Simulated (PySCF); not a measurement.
# CHF₂I: NMR shieldings, spin-spin couplings, relativistic core levels, part 2 of 2

PySCF 2.14.0. Atoms count from 0. Earlier steps stand in the parts before.

## 8. NMR shieldings: PBE0/pcJ-1 I:dyall-v2z, spin-free

Job settings and geometry (Å):

```
{"job": {"kind": "hnmr", "xc": "PBE0", "basis": {"default": "pcJ-1", "I": "dyall-v2z"}, "rel": "sf"}, "charge": 0, "multiplicity": 1}
F     -0.601410    -0.843181    -0.920273
C     -0.188826     0.040276    -0.022326
F     -0.693208    -0.276229     1.162485
I      1.983488     0.024359     0.076422
H     -0.491422     1.057627    -0.313492
```

With the program's defaults for keys left out, this is: PBE0/pcJ-1 I:dyall-v2z GIAO NMR shielding, spin-free X2C, Gaussian nuclei, gas phase.

Standard output:

```text
spin-free SCF
coarse grid: 26280 points
cycle   1  E = -7353.5769384809  dE =  2.149e-01  |g| = 7.537e-01  |ddm| = 1.957e+00
cycle   2  E = -7353.4313337855  dE =  1.456e-01  |g| = 1.188e+00  |ddm| = 1.087e+00
cycle   3  E = -7353.6736626433  dE = -2.423e-01  |g| = 4.207e-02  |ddm| = 6.966e-01
cycle   4  E = -7353.6737765170  dE = -1.139e-04  |g| = 3.544e-02  |ddm| = 7.616e-02
cycle   5  E = -7353.6740832494  dE = -3.067e-04  |g| = 7.108e-03  |ddm| = 4.149e-02
cycle   6  E = -7353.6740920185  dE = -8.769e-06  |g| = 1.765e-03  |ddm| = 7.593e-03
final grid: 53832 points
cycle   7  E = -7353.6747308337  dE = -3.854e-06  |g| = 3.825e-03  |ddm| = 2.492e-03
cycle   8  E = -7353.6747307594  dE =  7.436e-08  |g| = 1.843e-03  |ddm| = 2.255e-03
cycle   9  E = -7353.6747309389  dE = -1.796e-07  |g| = 1.089e-03  |ddm| = 1.694e-03
cycle  10  E = -7353.6747310963  dE = -1.574e-07  |g| = 3.276e-04  |ddm| = 6.968e-04
cycle  11  E = -7353.6747311108  dE = -1.455e-08  |g| = 1.383e-05  |ddm| = 1.906e-04
cycle  12  E = -7353.6747311109  dE = -5.184e-11  |g| = 3.315e-06  |ddm| = 1.805e-05
converged SCF energy = -7353.6747311109
check of the scalar solution
cycle   1  E = -7353.6747311109  dE = -7.354e+03  |FDS-SDF| = 3.315e-06
cycle   2  E = -7353.6747311109  dE = -4.547e-12  |FDS-SDF| = 3.887e-06
converged, E = -7353.6747311109

Field gradients (au) and densities at the nuclei (bohr^-3)
atom        Vxx        Vyy        Vzz        centre      nuclear mean
  0 F     -1.3453    -1.5460     2.8912        449.629        449.610
  1 C      0.1015     0.3014    -0.4029        125.856        125.854
  2 F     -1.3464    -1.5463     2.8927        449.630        449.611
  3 I     -5.9643    -6.0281    11.9924     245863.829     238057.707
  4 H     -0.1231    -0.1338     0.2569          0.479          0.479
without picture change
  3 I                           13.0670                    537991.852

Core orbital energies (eV)
atom   shell        mean    spread
  3 I  1s       -33020.885   0.000
  3 I  2s        -5126.824   0.000
  3 I  3s        -1045.526   0.000
  3 I  4s         -187.893   0.000
  3 I  5s          -19.640   0.000
  3 I  2p        -4603.369   0.054
  3 I  3p         -874.386   0.157
  3 I  4p         -133.515   0.401
  3 I  3d         -616.461   0.150
  3 I  4d          -53.218   0.488

Shielding tensors (ppm)
atom      isotropic    diamagn.    paramagn.     s11        s22        s33       span
  0 F       242.04      472.43     -230.39     134.93     276.33     314.85     179.92
  1 C        50.56      238.60     -188.03       9.06      70.81      71.81      62.75
  2 F       242.00      472.44     -230.44     134.90     276.52     314.57     179.67
  3 I      3034.90     5558.46    -2523.56    1476.35    2090.88    5537.47    4061.12
  4 H        23.58       26.32       -2.74      19.19      20.98      30.56      11.38
```

Wall time 26 s (1 thread of Arm Neoverse V1, shared host); peak memory 0.98 GiB.

## 9. Spin-spin couplings: PBE0/pcJ-1 I:dyall-v2z, spin-free

Job settings and geometry (Å):

```
{"job": {"kind": "hj", "xc": "PBE0", "basis": {"default": "pcJ-1", "I": "dyall-v2z"}, "rel": "sf", "atoms": [3]}, "charge": 0, "multiplicity": 1}
F     -0.601410    -0.843181    -0.920273
C     -0.188826     0.040276    -0.022326
F     -0.693208    -0.276229     1.162485
I      1.983488     0.024359     0.076422
H     -0.491422     1.057627    -0.313492
```

Level: PBE0/pcJ-1 I:dyall-v2z indirect spin-spin coupling, X2C without spin-orbit coupling, Gaussian nuclei, gas phase.

Standard output:

```text
spin-free SCF
coarse grid: 26280 points
cycle   1  E = -7353.5769384809  dE =  2.149e-01  |g| = 7.537e-01  |ddm| = 1.957e+00
cycle   2  E = -7353.4313337855  dE =  1.456e-01  |g| = 1.188e+00  |ddm| = 1.087e+00
cycle   3  E = -7353.6736626433  dE = -2.423e-01  |g| = 4.207e-02  |ddm| = 6.966e-01
cycle   4  E = -7353.6737765170  dE = -1.139e-04  |g| = 3.544e-02  |ddm| = 7.616e-02
cycle   5  E = -7353.6740832494  dE = -3.067e-04  |g| = 7.108e-03  |ddm| = 4.149e-02
cycle   6  E = -7353.6740920185  dE = -8.769e-06  |g| = 1.765e-03  |ddm| = 7.593e-03
final grid: 53832 points
cycle   7  E = -7353.6747308337  dE = -3.854e-06  |g| = 3.825e-03  |ddm| = 2.492e-03
cycle   8  E = -7353.6747307594  dE =  7.436e-08  |g| = 1.843e-03  |ddm| = 2.255e-03
cycle   9  E = -7353.6747309389  dE = -1.796e-07  |g| = 1.089e-03  |ddm| = 1.694e-03
cycle  10  E = -7353.6747310963  dE = -1.574e-07  |g| = 3.276e-04  |ddm| = 6.968e-04
cycle  11  E = -7353.6747311108  dE = -1.455e-08  |g| = 1.383e-05  |ddm| = 1.906e-04
cycle  12  E = -7353.6747311109  dE = -5.184e-11  |g| = 3.315e-06  |ddm| = 1.805e-05
converged SCF energy = -7353.6747311109
two-component SCF
cycle   1  E = -7353.6747311104  dE = -7.354e+03  |FDS-SDF| = 3.315e-06
cycle   2  E = -7353.6747311104  dE =  2.910e-11  |FDS-SDF| = 3.887e-06
converged, E = -7353.6747311104

Indirect spin-spin couplings
  i        j     bonds      J/Hz   K/1e19 T2/J   anisotropy/Hz
  3 127I    0  19F    2       19.36        8.50      -475.3
  3 127I    1  13C    1     -266.88     -438.48       318.6
  3 127I    2  19F    2       19.19        8.42      -474.9
  3 127I    4   1H    2       35.99       14.87        64.2
```

Run time: 64 s. Hardware: 1 thread of Arm Neoverse V1, shared host; peak memory 0.78 GiB.

## 10. NMR shieldings: GIAO PBE0/pcJ-1 I:def2-TZVP (core potentials), core potentials from Rb on, else non-relativistic

Job settings and geometry (Å):

```
{"job": {"kind": "hnmr", "xc": "PBE0", "basis": {"default": "pcJ-1", "I": "def2-TZVP"}, "rel": "ecp", "pop": false}, "charge": 0, "multiplicity": 1}
F     -0.601410    -0.843181    -0.920273
C     -0.188826     0.040276    -0.022326
F     -0.693208    -0.276229     1.162485
I      1.983488     0.024359     0.076422
H     -0.491422     1.057627    -0.313492
```

Method: GIAO PBE0/pcJ-1 I:def2-TZVP NMR shielding, scalar-relativistic core potentials on the heavy atoms, no spin-orbit coupling, gas phase.

Standard output:

```text
coarse grid: 26280 points
cycle   1  E = -533.8382389916  dE = -3.981e+01  |g| = 3.437e+00  |ddm| = 1.888e+01
cycle   2  E = -529.3818405272  dE =  4.456e+00  |g| = 4.762e+00  |ddm| = 1.329e+01
cycle   3  E = -535.3123051918  dE = -5.930e+00  |g| = 1.377e+00  |ddm| = 1.117e+01
cycle   4  E = -535.7843601324  dE = -4.721e-01  |g| = 6.696e-01  |ddm| = 1.768e+00
cycle   5  E = -535.8589239460  dE = -7.456e-02  |g| = 2.162e-01  |ddm| = 5.327e-01
cycle   6  E = -535.8678800564  dE = -8.956e-03  |g| = 5.174e-02  |ddm| = 2.001e-01
cycle   7  E = -535.8684406628  dE = -5.606e-04  |g| = 2.385e-02  |ddm| = 6.386e-02
cycle   8  E = -535.8685030434  dE = -6.238e-05  |g| = 9.138e-03  |ddm| = 1.529e-02
cycle   9  E = -535.8685158616  dE = -1.282e-05  |g| = 9.066e-04  |ddm| = 5.386e-03
cycle  10  E = -535.8685159650  dE = -1.033e-07  |g| = 2.840e-04  |ddm| = 6.696e-04
final grid: 53832 points
cycle  11  E = -535.8684344964  dE = -1.140e-08  |g| = 2.949e-04  |ddm| = 4.764e-04
cycle  12  E = -535.8684344932  dE =  3.228e-09  |g| = 3.271e-04  |ddm| = 3.592e-04
cycle  13  E = -535.8684345081  dE = -1.494e-08  |g| = 3.712e-05  |ddm| = 1.971e-04
cycle  14  E = -535.8684345084  dE = -2.558e-10  |g| = 4.406e-06  |ddm| = 3.300e-05
converged SCF energy = -535.8684345084

GIAO shielding tensors (ppm)
atom      isotropic    diamagn.    paramagn.     s11        s22        s33       span
  0 F      243.401     471.799    -228.398    134.716    279.989    315.498    180.782
  1 C       50.860     235.254    -184.393      9.766     70.797     72.019     62.253
  2 F      243.363     471.813    -228.451    134.678    280.196    315.214    180.536
  3 I          nan         nan         nan        nan        nan        nan        nan
  4 H       23.439      25.574      -2.135     19.204     20.820     30.291     11.087
```

Run time: 6.6 s. Hardware: 1 thread of Arm Neoverse V1, shared host; peak memory 0.78 GiB.

An atom whose core is replaced by a potential has no meaningful shielding, so its row holds no numbers.

## 11. Shieldings side by side

```csv
run,I3,C1,F2,F0,H4,time
"step 3, PBE0/pcJ-1 I:dyall-v2z, spin–orbit",4434.1,101.1,249.3,249.3,23.8,95 s
"step 6, PBE0/pcJ-1 I:dyall-v2z, non-relativistic",3193.6,52.6,244.4,244.4,23.6,28 s
"step 8, PBE0/pcJ-1 I:dyall-v2z, spin-free",3034.9,50.6,242.0,242.0,23.6,26 s
"step 10, GIAO PBE0/pcJ-1 I:def2-TZVP (core potentials), core potentials from Rb on, else non-relativistic",–,50.9,243.4,243.4,23.4,6.6 s
```

## 12. Results

The summary covers parts 1 to 2.

```
                                                                                                              quantity                                                 value
                                                                                                           point group                                                    Cs
                                                                                  rotational constants (main isotopes)                                 10.28, 2.06, 1.78 GHz
                                          energy from spin-orbit coupling (step 3, PBE0/pcJ-1 I:dyall-v2z, spin–orbit)                                            -1.2353 Eh
                                                               shieldings (step 3, PBE0/pcJ-1 I:dyall-v2z, spin–orbit)  F0 249.3, C1 101.1, F2 249.3, I3 4434.1, H4 23.8 ppm
                                                                                 surface potential, least and greatest                                    -0.42 V and 1.71 V
                                          energy from spin-orbit coupling (step 4, PBE0/pcJ-1 I:dyall-v2z, spin–orbit)                                            -1.2353 Eh
                                                 largest reduced coupling (step 4, PBE0/pcJ-1 I:dyall-v2z, spin–orbit)              I3–C1: J = -204.6 Hz, K = -336·10¹⁹ T²/J
                                                  I3 3d5/2 binding energy (step 5, PBE0/pcJ-1 I:dyall-v2z, spin–orbit)                              624.3 eV, 3d3/2 636.1 eV
                                                  I3 4d5/2 binding energy (step 5, PBE0/pcJ-1 I:dyall-v2z, spin–orbit)                                56.7 eV, 4d3/2 58.5 eV
                                          energy from spin-orbit coupling (step 5, PBE0/pcJ-1 I:dyall-v2z, spin–orbit)                                            -1.2353 Eh
                                                         shieldings (step 6, PBE0/pcJ-1 I:dyall-v2z, non-relativistic)   F0 244.4, C1 52.6, F2 244.4, I3 3193.6, H4 23.6 ppm
                                           largest reduced coupling (step 7, PBE0/pcJ-1 I:dyall-v2z, non-relativistic)              I3–C1: J = -181.4 Hz, K = -298·10¹⁹ T²/J
                                                                shieldings (step 8, PBE0/pcJ-1 I:dyall-v2z, spin-free)   F0 242.0, C1 50.6, F2 242.0, I3 3034.9, H4 23.6 ppm
                                                  largest reduced coupling (step 9, PBE0/pcJ-1 I:dyall-v2z, spin-free)              I3–C1: J = -266.9 Hz, K = -438·10¹⁹ T²/J
shieldings (step 10, GIAO PBE0/pcJ-1 I:def2-TZVP (core potentials), core potentials from Rb on, else non-relativistic)              F0 243.4, C1 50.9, F2 243.4, H4 23.4 ppm
```

In words: Over 3 steps the energy fell by 0.007 eV; of the close pairs, C1–I3 changed most, 2.164 to 2.175 Å. In step 3, I3 has the widest tensor, 3112 ppm. By nearest atom (PBE0/dyall-v2z+pcJ-1), the HOMO sits on I3 92 % and the LUMO on I3 53 %; C1 31 %. Couplings to heavy atoms from non-relativistic runs lack large relativistic terms. The steps not marked spin–orbit leave spin-orbit coupling out. I3 moves most between the runs, by 1399 ppm; the labels say what changes from run to run.
